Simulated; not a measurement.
# Ti3WC4: a trial structure relaxed, part 2 of 2

Where does Ti3WC4 go from the start given, Tl3VS4 type (I-43m, No. 217)?

DFT PBEsol, scalar-relativistic, plane waves, PAW.

### 4 Relaxing cell and atoms

File input.yaml:

```yaml
crystal:
  lattice:
    - [-2.7453291478, 2.7453291478, 2.7453291478]
    - [2.7453291478, -2.7453291478, 2.7453291478]
    - [2.7453291478, 2.7453291478, -2.7453291478]
  atoms:
    - { symbol: Ti, position: [0.0, 0.5, 0.5] }
    - { symbol: Ti, position: [0.5, 0.0, 0.5] }
    - { symbol: Ti, position: [0.5, 0.5, 0.0] }
    - { symbol: W, position: [0.0, 0.0, 0.0] }
    - { symbol: C, position: [0.4218761459, 0.4218761459, 0.4218761459] }
    - { symbol: C, position: [0.5781238541, 0.0, 0.0] }
    - { symbol: C, position: [0.0, 0.0, 0.5781238541] }
    - { symbol: C, position: [0.0, 0.5781238541, 0.0] }
basis:
  ecutwfc: 420
kpoints:
  mp_grid: { grid: [10, 10, 10] }
hamiltonian:
  xc: pbesol
scf:
  occupations: { method: gaussian, width: 0.1 }
output:
  forces: true
  stress: true
  eigenvalues: true
  write_density: true
  write_potential: true
  elf: true
  volumetric_format: npy
relax:
  adjacent_minimum: "off"
  f_tol: 0.01
  max_steps: 80
  cell: { stress_tol: 0.05 }
```

On the command line:

```console
> dft run input.yaml --threads 1 --pin off --max-ram 2560MiB --backend cpu --events-out ev --progress --plain --runs-dir out
```

Standard output:

```text
Warning: RAYON_NUM_THREADS=1 ignored (pool sized by the plan → 1); use --threads N
[... 8 set-up lines as earlier in the session ...]
Crystal: 8 atoms, lattice volume = 82.764 Å³
Basis set: ecut = 420 eV, 1601 PW (Γ), exchange–correlation on 64×64×64 points (8 copies of the dense FFT grid, shifted against one another)
Bands: 41, of which v1, the nominal top of the filled ones, is band 33 counted from 1 (32 counted from 0)
[... 1 set-up line as earlier in the session ...]
Space group: I-43m (ITA 217), of the structure as read, at distance tolerance 4.4e-5 Å
k-points: 47 of 1000 (time reversal used)
[... 13 set-up lines as earlier in the session ...]
SCF iter   1: F=—  HF=-18662.744035 eV  |F-HF|=—  |Δ(HF+E_count)|=         —  Δρ=8.80e-3  dr2=4.15e-2  ethr=1.77e-3  ⟨swp⟩=4.9  Hψ=7527  notcnv=0  defer=4
preconditioner: auto → Kerker (q_TF=auto, 2.627 Å⁻¹)  [metal: Δε(μ)=0.034 eV  Ē_g=6.335 eV  σ=0.100 eV  W_gap=0.19  n_scr=18 (ndim 8)  ℏωp=23.8 eV  f_vac=0.000  D(μ)=5.61/eV (n_scr^D=54)]
SCF iter   2: F=—  HF=-18662.737479 eV  |F-HF|=—  |Δ(HF+E_count)|=   6.56e-3  Δρ=4.73e-3  dr2=1.25e-2  ethr=6.29e-5  ⟨swp⟩=1.0  Hψ=2303  notcnv=0  defer=6
SCF iter   3: F=—  HF=-18662.734971 eV  |F-HF|=—  |Δ(HF+E_count)|=   2.51e-3  Δρ=6.09e-4  dr2=3.21e-4  ethr=1.90e-5  ⟨swp⟩=2.7  Hψ=3203  notcnv=0  defer=6
SCF iter   4: F=—  HF=-18662.734920 eV  |F-HF|=—  |Δ(HF+E_count)|=   5.02e-5  Δρ=1.57e-4  dr2=1.85e-5  ethr=4.86e-7  ⟨swp⟩=2.4  Hψ=3116  notcnv=0  defer=6
SCF iter   5: F=—  HF=-18662.734904 eV  |F-HF|=—  |Δ(HF+E_count)|=   1.62e-5  Δρ=2.74e-5  dr2=4.08e-7  ethr=2.80e-8  ⟨swp⟩=2.3  Hψ=2772  notcnv=0  defer=6
SCF iter   6: F=-18662.734904 eV  HF=-18662.734904 eV  |F-HF|=1.03e-8  |Δ(HF+E_count)|=   1.12e-8  Δρ=5.28e-6  dr2=2.22e-8  ethr=1.52e-10  ⟨swp⟩=13.2  Hψ=12741  notcnv=0
SCF 1 converged in 6 iterations: F = -18662.734904 eV  dr2 = 2.22e-8
relax step   1: F+E_penalty+E_count = -18662.73490418 eV  Δ(F+E_penalty+E_count) = +0.000e0 eV  max|allowed force component| = 3.003e-2 eV/Å  Δτ_max = 0.0000 Å  P = -0.054 GPa  Ω = 82.764 Å³  (6 SCF iters, dr2 threshold 1.00e-7 eV, accepted)
Crystal: 8 atoms, lattice volume = 82.835 Å³
[... 2 set-up lines as earlier in the session ...]
iter 1 solved again at ethr=1.01e-6 eV; its pass at ethr=3.10e-3 eV (dr2=6.64e-4 eV) is discarded
SCF iter   1: F=—  HF=-18662.735337 eV  |F-HF|=—  |Δ(HF+E_count)|=         —  Δρ=5.80e-4  dr2=6.65e-4  ethr=1.01e-6  ⟨swp⟩=1.0  Hψ=7159  notcnv=0
preconditioner: auto → Kerker (q_TF=auto, 2.627 Å⁻¹)  [metal: Δε(μ)=0.025 eV  Ē_g=6.305 eV  σ=0.100 eV  W_gap=0.14  n_scr=18 (ndim 8)  ℏωp=23.8 eV  f_vac=0.000  D(μ)=5.80/eV (n_scr^D=54)]
SCF iter   2: F=—  HF=-18662.735259 eV  |F-HF|=—  |Δ(HF+E_count)|=   7.80e-5  Δρ=2.99e-4  dr2=1.72e-4  ethr=1.01e-6  ⟨swp⟩=1.1  Hψ=1946  notcnv=0
SCF iter   3: F=—  HF=-18662.735226 eV  |F-HF|=—  |Δ(HF+E_count)|=   3.31e-5  Δρ=4.05e-5  dr2=1.83e-6  ethr=2.60e-7  ⟨swp⟩=2.0  Hψ=2431  notcnv=0
SCF iter   4: F=—  HF=-18662.735209 eV  |F-HF|=—  |Δ(HF+E_count)|=   1.67e-5  Δρ=9.35e-6  dr2=4.70e-8  ethr=2.77e-9  ⟨swp⟩=2.0  Hψ=2644  notcnv=0
iter 5 did not close the SCF: its close was put off for the readings that it lacked (scf_convergence_deferred on its scf_iter line)
SCF iter   5: F=-18662.735209 eV  HF=-18662.735209 eV  |F-HF|=1.38e-9  |Δ(HF+E_count)|=   4.21e-9  Δρ=1.72e-6  dr2=2.22e-9  ethr=7.13e-11  ⟨swp⟩=2.4  Hψ=3028  notcnv=0
SCF iter   6: F=-18662.735209 eV  HF=-18662.735209 eV  |F-HF|=1.64e-10  |Δ(HF+E_count)|=  1.16e-10  Δρ=4.52e-7  dr2=1.95e-10  ethr=3.36e-12  ⟨swp⟩=5.1  Hψ=9943  notcnv=0
SCF 2 converged in 6 iterations: F = -18662.735209 eV  dr2 = 1.95e-10
relax step   2: F+E_penalty+E_count = -18662.73520928 eV  Δ(F+E_penalty+E_count) = -3.051e-4 eV  max|allowed force component| = 1.984e-2 eV/Å  Δτ_max = 0.0025 Å  P = -0.023 GPa  Ω = 82.835 Å³  energy of the carried Pulay correction = -1.152e-4 eV  (6 SCF iters, dr2 threshold 5.64e-8 eV, accepted)
Crystal: 8 atoms, lattice volume = 83.024 Å³
iter 1 solved again at ethr=4.45e-6 eV; its pass at ethr=3.10e-3 eV (dr2=2.94e-3 eV) is discarded
SCF iter   1: F=—  HF=-18662.735744 eV  |F-HF|=—  |Δ(HF+E_count)|=         —  Δρ=1.22e-3  dr2=2.93e-3  ethr=4.45e-6  ⟨swp⟩=1.2  Hψ=7174  notcnv=0
preconditioner: auto → Kerker (q_TF=auto, 2.626 Å⁻¹)  [metal: Δε(μ)=0.038 eV  Ē_g=6.298 eV  σ=0.100 eV  W_gap=0.21  n_scr=18 (ndim 8)  ℏωp=23.8 eV  f_vac=0.000  D(μ)=5.77/eV (n_scr^D=54)]
SCF iter   2: F=—  HF=-18662.735385 eV  |F-HF|=—  |Δ(HF+E_count)|=   3.59e-4  Δρ=6.21e-4  dr2=7.50e-4  ethr=4.43e-6  ⟨swp⟩=1.1  Hψ=1947  notcnv=0
SCF iter   3: F=—  HF=-18662.735243 eV  |F-HF|=—  |Δ(HF+E_count)|=   1.43e-4  Δρ=8.73e-5  dr2=8.96e-6  ethr=1.14e-6  ⟨swp⟩=2.0  Hψ=2439  notcnv=0
SCF iter   4: F=—  HF=-18662.735232 eV  |F-HF|=—  |Δ(HF+E_count)|=   1.07e-5  Δρ=1.98e-5  dr2=2.07e-7  ethr=1.36e-8  ⟨swp⟩=2.0  Hψ=2627  notcnv=0
iter 5 did not close the SCF: its close was put off for the readings that it lacked (scf_convergence_deferred on its scf_iter line)
SCF iter   5: F=-18662.735232 eV  HF=-18662.735232 eV  |F-HF|=2.24e-9  |Δ(HF+E_count)|=   1.91e-8  Δρ=3.18e-6  dr2=6.46e-9  ethr=3.13e-10  ⟨swp⟩=2.1  Hψ=2847  notcnv=0
SCF iter   6: F=-18662.735232 eV  HF=-18662.735232 eV  |F-HF|=7.28e-11  |Δ(HF+E_count)|=  2.73e-10  Δρ=5.04e-7  dr2=1.51e-10  ethr=9.78e-12  ⟨swp⟩=5.6  Hψ=10749  notcnv=0
SCF 3 converged in 6 iterations: F = -18662.735232 eV  dr2 = 1.51e-10
relax step   3: F+E_penalty+E_count = -18662.73523208 eV  Δ(F+E_penalty+E_count) = -2.280e-5 eV  max|allowed force component| = 9.571e-4 eV/Å  Δτ_max = 0.0053 Å  P = -0.075 GPa  Ω = 83.024 Å³  energy of the carried Pulay correction = -4.209e-4 eV  (6 SCF iters, dr2 threshold 2.46e-8 eV, accepted)
[... 12 lines left out ...]
relax step   4: F+E_penalty+E_count = -18662.73534375 eV  Δ(F+E_penalty+E_count) = -1.117e-4 eV  max|allowed force component| = 4.594e-3 eV/Å  Δτ_max = 0.0002 Å  P = +0.143 GPa  Ω = 82.946 Å³  energy of the carried Pulay correction = -2.955e-4 eV  (6 SCF iters, rejected (line search))
[... 10 lines left out ...]
relax step   5: F+E_penalty+E_count = -18662.73529402 eV  Δ(F+E_penalty+E_count) = -6.195e-5 eV  max|allowed force component| = 1.685e-5 eV/Å  Δτ_max = 0.0003 Å  P = -0.001 GPa  Ω = 82.990 Å³  energy of the carried Pulay correction = -3.660e-4 eV  (6 SCF iters, accepted)
[... 1 set-up line as earlier in the session ...]
iter 1 solved again at ethr=5.37e-8 eV; its pass at ethr=3.10e-3 eV (dr2=3.55e-5 eV) is discarded
SCF iter   1: F=—  HF=-18662.735621 eV  |F-HF|=—  |Δ(HF+E_count)|=         —  Δρ=9.36e-6  dr2=1.78e-8  ethr=5.37e-8  ⟨swp⟩=3.1  Hψ=12045  notcnv=0
preconditioner: auto → Kerker (q_TF=auto, 2.626 Å⁻¹)  [metal: Δε(μ)=0.032 eV  Ē_g=6.296 eV  σ=0.100 eV  W_gap=0.18  n_scr=18 (ndim 8)  ℏωp=23.8 eV  f_vac=0.000  D(μ)=5.82/eV (n_scr^D=54)]
SCF iter   2: F=—  HF=-18662.735607 eV  |F-HF|=—  |Δ(HF+E_count)|=   1.41e-5  Δρ=4.89e-6  dr2=2.76e-9  ethr=2.69e-11  ⟨swp⟩=3.0  Hψ=4108  notcnv=0
SCF iter   3: F=—  HF=-18662.735607 eV  |F-HF|=—  |Δ(HF+E_count)|=   3.25e-9  Δρ=9.76e-7  dr2=1.07e-10  ethr=4.19e-12  ⟨swp⟩=2.3  Hψ=3369  notcnv=0
iter 4 did not close the SCF: its close was put off for the readings that it lacked (scf_convergence_deferred on its scf_iter line)
SCF iter   4: F=-18662.735607 eV  HF=-18662.735607 eV  |F-HF|=3.64e-12  |Δ(HF+E_count)|=  1.31e-10  Δρ=6.02e-8  dr2=1.50e-12  ethr=1.00e-12  ⟨swp⟩=1.0  Hψ=1927  notcnv=0
iter 5 did not close the SCF: its close was put off for the readings that it lacked (scf_convergence_deferred on its scf_iter line)
SCF iter   5: F=-18662.735607 eV  HF=-18662.735607 eV  |F-HF|=0.00e0  |Δ(HF+E_count)|=  3.64e-12  Δρ=7.97e-9  dr2=5.08e-14  ethr=1.00e-12  ⟨swp⟩=1.0  Hψ=1927  notcnv=0
iter 6 did not close the SCF: its close was put off for the readings that it lacked (scf_convergence_deferred on its scf_iter line)
SCF iter   6: F=-18662.735607 eV  HF=-18662.735607 eV  |F-HF|=0.00e0  |Δ(HF+E_count)|=  3.64e-12  Δρ=4.26e-9  dr2=1.76e-14  ethr=1.00e-12  ⟨swp⟩=1.0  Hψ=1927  notcnv=0
iter 7 did not close the SCF: its close was put off for the readings that it lacked (scf_convergence_deferred on its scf_iter line)
SCF iter   7: F=-18662.735607 eV  HF=-18662.735607 eV  |F-HF|=7.28e-12  |Δ(HF+E_count)|=  7.28e-12  Δρ=8.20e-10  dr2=3.87e-16  ethr=1.00e-12  ⟨swp⟩=1.0  Hψ=1927  notcnv=0
SCF iter   8: F=-18662.735607 eV  HF=-18662.735607 eV  |F-HF|=3.64e-12  |Δ(HF+E_count)|=  7.28e-12  Δρ=2.57e-10  dr2=5.87e-17  ethr=1.00e-12  ⟨swp⟩=2.2  Hψ=4725  notcnv=0
SCF 6 converged in 8 iterations: F = -18662.735607 eV  dr2 = 5.87e-17
relax step   6: F+E_penalty+E_count = -18662.73560658 eV  Δ(F+E_penalty+E_count) = -3.126e-4 eV  max|allowed force component| = 6.938e-6 eV/Å  Δτ_max = 0.0000 Å  P = +0.006 GPa  Ω = 82.990 Å³  stress off target by 6.10e-3 GPa  SCF on the basis re-selected at this cell (its energy is not comparable with the rows above)  (8 SCF iters)
basis re-selected at this cell: Δ(F+E_penalty+E_count) = -3.126e-4 eV, ΔP = +0.007 GPa vs the last step (what re-selecting the basis moved, of the pressure what is left beyond the Pulay correction that the steps carried, after the strain that the cell walked since its last selection, with what the two solves' SCF thresholds leave and, on support functions, any second-order correction that the steps lacked; it is no measure of the basis error at this ecutwfc). This SCF's stress stands 6.10e-3 GPa from its target on what of the cell is left free (relax.cell.stress_tol is 5.00e-2 GPa) and its largest allowed force component is 6.94e-6 eV/Å (relax.f_tol is 1.00e-2 eV/Å): within both
SCF converged after 8 iterations
Free energy (F): -18662.735607 eV
Harris-Foulkes:  -18662.735607 eV  (|F-HF|=3.64e-12)
Internal energy: -18662.706497 eV  (E = F + TS)
E sigma→0 (E₀):  -18662.721052 eV
Entropy (-TS):   -0.029109 eV (-3.639 meV/atom)
Fermi energy:    15.904938 eV
--- Per-component energies (eV) ---
  E_band       = -401.227689
  E_kinetic    = 1625.327722
  E_local      = -3082.795854  (includes V_loc(G=0)·N_el)
  E_nonlocal   = 137.551973
  E_hartree    = 1213.247661
  E_xc         = -750.101192
  E_vxc        = -845.832010  (∫ρ·V_xc dr)
  E_paw        = -11882.271899  (= ΣΔE_a)
  E_vpaw       = -661.975101  (= ΣTr[D̂ρ^β])
  E_aug_tail   = 0.000258  (compensation charges beyond the density's cutoff)
  E_ewald      = -5924.389514
  E_core_change = 0.724347  (= ΣΔE_core)
  E_smearing   = -0.029109  (= −TS)
  E_closure    = 0.000000  (closes the sum)
  Σ components = -18662.735607   (vs F -18662.735607, Δ=0.00e0)
--- Forces (eV/Å), atoms counted from 1 ---
  atom   1  Ti     0.00000000     0.00000000    -0.00000000
  atom   2  Ti     0.00000000    -0.00000000     0.00000000
  atom   3  Ti     0.00000000    -0.00000000     0.00000000
  atom   4  W     -0.00000000    -0.00000000    -0.00000000
  atom   5  C      0.00000694     0.00000694     0.00000694
  atom   6  C      0.00000694    -0.00000694    -0.00000694
  atom   7  C     -0.00000694    -0.00000694     0.00000694
  atom   8  C     -0.00000694     0.00000694    -0.00000694
  max |Σ_I F_I| component: 3.17e-16 eV/Å
--- Stress (GPa, compression-positive) ---
        0.006104       0.000000       0.000000
        0.000000       0.006104      -0.000000
        0.000000      -0.000000       0.006104
  P = ⅓ Tr σ = 0.0061 GPa (0.061 kbar)
--- Band table (eV; the first three rows and the last of 47) ---
  k-point 0: bands = ["-57.4846", "-40.4750", "-40.3512", "-40.3512", "-21.9610", "-21.9610", "-21.9610", "-17.1099", "-17.1099", "-17.1099", "-16.7809", "-16.7809", "-16.7809", "-16.4967", "-16.4967", "-16.4967", "2.9562", "5.9915", "5.9915", "5.9915", "12.4872", "12.4872", "12.8358", "12.8358", "12.8358", "13.0339", "13.0339", "13.0339", "13.5419", "15.0791", "15.0791", "15.4956", "15.4956", "15.4956", "17.7630", "17.7630", "17.7630", "18.9901", "18.9901", "18.9901", "19.2355"]
  k-point 1: bands = ["-57.4846", "-40.4723", "-40.3539", "-40.3513", "-21.9611", "-21.9592", "-21.9589", "-17.1104", "-17.0965", "-17.0950", "-16.7867", "-16.7837", "-16.7803", "-16.5127", "-16.5112", "-16.4973", "3.0551", "5.9996", "6.0129", "6.0387", "12.2387", "12.3329", "12.3808", "12.6979", "12.7861", "12.9959", "13.0617", "13.1277", "13.8560", "15.1162", "15.1850", "15.5229", "15.5825", "15.6532", "17.6572", "17.7781", "17.8561", "18.5845", "18.7318", "18.7929", "19.0466"]
  k-point 2: bands = ["-57.4845", "-40.4646", "-40.3616", "-40.3517", "-21.9614", "-21.9542", "-21.9533", "-17.1116", "-17.0572", "-17.0520", "-16.8019", "-16.7909", "-16.7787", "-16.5586", "-16.5535", "-16.4989", "3.3415", "5.9885", "6.0696", "6.1680", "11.5535", "11.8548", "12.1162", "12.3177", "12.6787", "12.9004", "13.1435", "13.2425", "14.1798", "15.2815", "15.2998", "15.6542", "15.6858", "15.9818", "17.3874", "17.6841", "17.8516", "18.0215", "18.4303", "18.6370", "18.8433"]
  k-point 46: bands = ["-57.4846", "-40.4317", "-40.4317", "-40.3137", "-21.9644", "-21.9644", "-21.9644", "-17.1289", "-17.1289", "-17.1289", "-16.7615", "-16.7615", "-16.7615", "-16.5014", "-16.5014", "-16.5014", "6.1186", "6.1186", "6.1186", "6.8162", "9.4571", "9.4571", "10.2635", "10.2635", "10.2635", "11.4688", "14.5369", "14.5369", "14.5409", "14.5409", "14.5409", "15.0858", "15.0858", "15.0858", "15.3714", "19.3110", "19.3110", "19.3110", "20.0686", "20.3785", "20.3785"]
--- Relaxed structure (5 steps of the walk, 4 accepted, 1 SCFs on fresh bases) ---
  F+E_penalty+E_count = -18662.73560658 eV   max|allowed force component| = 6.938e-6 eV/Å   (the final SCF, on the basis selected at the relaxed cell)
  cell:  # Å, volume = 82.9899 Å³
    - [-2.7478207401837773, 2.7478207401837773, 2.7478207401837773]
    - [2.7478207401837773, -2.7478207401837773, 2.7478207401837773]
    - [2.7478207401837773, 2.7478207401837773, -2.7478207401837773]
  atoms:
    - { symbol: Ti, position: [1.1736135598609718e-34, 0.49999999999999994, 0.49999999999999994] }
    - { symbol: Ti, position: [0.49999999999999994, -9.873152854497349e-21, 0.49999999999999994] }
    - { symbol: Ti, position: [0.49999999999999994, 0.49999999999999994, -2.9619458563492847e-20] }
    - { symbol: W, position: [-5.567141245494354e-35, -9.873152854498542e-21, -2.961945856349401e-20] }
    - { symbol: C, position: [0.42029273631467673, 0.42029273631467673, 0.42029273631467673] }
    - { symbol: C, position: [0.5797072636853232, 0.0, 0.0] }
    - { symbol: C, position: [0.0, 0.0, 0.5797072636853232] }
    - { symbol: C, position: [0.0, 0.5797072636853232, 0.0] }
```

Wall time 2 min (1 thread of Arm Neoverse V1, shared host); peak memory 0.42 GiB.

Step by step:

| step | energy from step 1 (eV/cell) | largest force component (eV/Å) | pressure (GPa) | volume (Å³) |
| --- | --- | --- | --- | --- |
| 1 | 0.0000 | 0.0300 | -0.05 | 82.76 |
| 2 | -0.0003 | 0.0198 | -0.02 | 82.84 |
| 3 | -0.0003 | 0.0010 | -0.07 | 83.02 |
| 4 | -0.0004 | 0.0046 | 0.14 | 82.95 |
| 5 | -0.0004 | 0.0000 | 0.00 | 82.99 |
| 6 | -0.0007 | 0.0000 | 0.01 | 82.99 |

Step 1 is the start. Step 6 repeats the geometry before it on a plane-wave basis chosen anew for that cell, so its energy need not be comparable with the rows above. Step 4 was tried and not accepted.

Lengths and angles in the start's conventional setting:

|  | before | after | change |
| --- | --- | --- | --- |
| a (Å) | 5.491 | 5.496 | +0.1 % |
| b (Å) | 5.491 | 5.496 | +0.1 % |
| c (Å) | 5.491 | 5.496 | +0.1 % |
| volume (Å³/atom) | 10.35 | 10.37 | +0.3 % |
| shortest distance (Å) | 2.006 | 2.000 | -0.3 % |
| space group (0.01 Å) | I-43m | I-43m | same |

The run keeps the 24 symmetry operations of the start, so it could not have lowered the symmetry.

Axes a, b and c in the maps are those of this run's conventional cell (a, b, c = 5.496, 5.496, 5.496 Å).

Density in a lattice plane of the grid's cell (edges 5.50 and 5.50 Å, at 0.000 of the third edge), which holds Ti and W.

Values in e/Å³, 12 rows by 12 columns:
```
 4.87  3.22  0.70  0.30  0.41  2.88  6.21  2.88  0.41  0.30  0.70  3.23
 1.12  0.70  0.38  0.28  0.24  0.38  0.68  0.38  0.24  0.28  0.38  0.70
 0.31  0.30  0.28  0.25  0.21  0.20  0.20  0.20  0.21  0.25  0.28  0.30
 0.71  0.41  0.24  0.21  0.21  0.37  0.68  0.37  0.21  0.21  0.24  0.41
 6.20  2.88  0.38  0.20  0.37  2.86  6.20  2.86  0.37  0.20  0.38  2.88
10.17  6.20  0.68  0.20  0.68  6.21 10.17  6.20  0.68  0.20  0.68  6.21
 6.20  2.88  0.38  0.20  0.37  2.86  6.21  2.86  0.37  0.20  0.38  2.88
 0.71  0.41  0.24  0.21  0.21  0.37  0.68  0.37  0.21  0.21  0.24  0.41
 0.31  0.30  0.28  0.25  0.21  0.20  0.20  0.20  0.21  0.25  0.28  0.30
 1.11  0.70  0.38  0.28  0.24  0.38  0.68  0.38  0.24  0.28  0.38  0.70
 4.87  3.22  0.70  0.30  0.41  2.88  6.20  2.88  0.41  0.30  0.70  3.22
 3.56  4.87  1.11  0.31  0.71  6.20 10.17  6.20  0.71  0.31  1.12  4.87
```
Columns run along the first of these edges and rows up along the second, over one cell in 12 and 12 even steps from the bottom left corner. Atoms in the plane (fractional): Ti at (0.50, 0.00), Ti at (0.50, 0.50), Ti at (0.00, 0.50), W at (0.00, 0.00).

ELF in the same plane.

Ten even steps from ' ' (0.00) to '@' (0.69):
```
==**@@%%==--==::--**%%++--++%%**--::==--==%%@@**
@@@@%%++--====--..--##@@@@@@##--..--====--++%%@@
##**==----==++--::..::++**++::..::--++==----==**
------==++++====--::..::::::..::--====++++==----
--======++====------::::::::::------====++======
::::::----------::::..::::::..::::----------::::
++==::..::::--::....::++**++::....::--::::..::==
@@%%##--..::::::..--##@@@@@@##--..::::::..--##%%
--++%%##--..::..--##%%++--++%%##--..::..--##%%++
  ::%%%%==::::::==%%%%::  ::%%%%==::::::==%%%%::
--++%%##--..::..--##%%++--++%%##--..::..--##%%++
@@%%##--..::::::..--##@@@@@@##--..::::::..--##%%
++==::..::::--::....::++**++::....::--::::..::==
::::::----------::::..::::::..::::----------::::
--======++====------::::::::::------====++======
------==++++====--::..::::::..::--====++++==----
##**==----==++--::..::++**++::..::--++==----==**
@@@@%%++--====--..--##@@@@@@##--..--====--++%%@@
==**@@%%==--==::--**%%++--++%%**--::==--==%%@@**
  --%%@@++----::--%%%%::  ::%%%%--::----++@@%%--
```
Columns run along the first of these edges and rows up along the second, over one cell in 24 and 20 even steps from the bottom left corner. Atoms in the plane (fractional): Ti at (0.50, 0.00), Ti at (0.50, 0.50), Ti at (0.00, 0.50), W at (0.00, 0.00).

Both are smooth fields of the valence electrons: close to the nuclei they are not physical.

The highest ELF values outside the cores: 0.82 on the C–W line, 0.6 Å from C; 0.81 in the shell around C, 0.7 Å from C.

### 5 Results

This closing draws on all 2 parts. Changes of volume or cell count from the first structure of part 1.

Formation energies count from the elements, computed with the same settings in runs not shown here.

| quantity | value |
| --- | --- |
| cell (conventional) | a = 5.496 Å, b = 5.496 Å, c = 5.496 Å, α = 90.00°, β = 90.00°, γ = 90.00° |
| space group | I-43m (No. 217) |
| volume | 10.37 Å³/atom |
| gap on the mesh | none (metal) |
| formation energy from the elements | +0.288 eV/atom |

The space group stayed I-43m, and from the first guess the volume went from 11.12 to 10.37 Å³/atom. The formation energy of +0.29 eV/atom is positive, so the elements lie lower than this structure; another structure of the compound can lie lower. The runs treat W without spin-orbit coupling. Where forces pass 15 eV/Å atoms stand far too close, the PAW spheres overlap strongly and those numbers are rough.
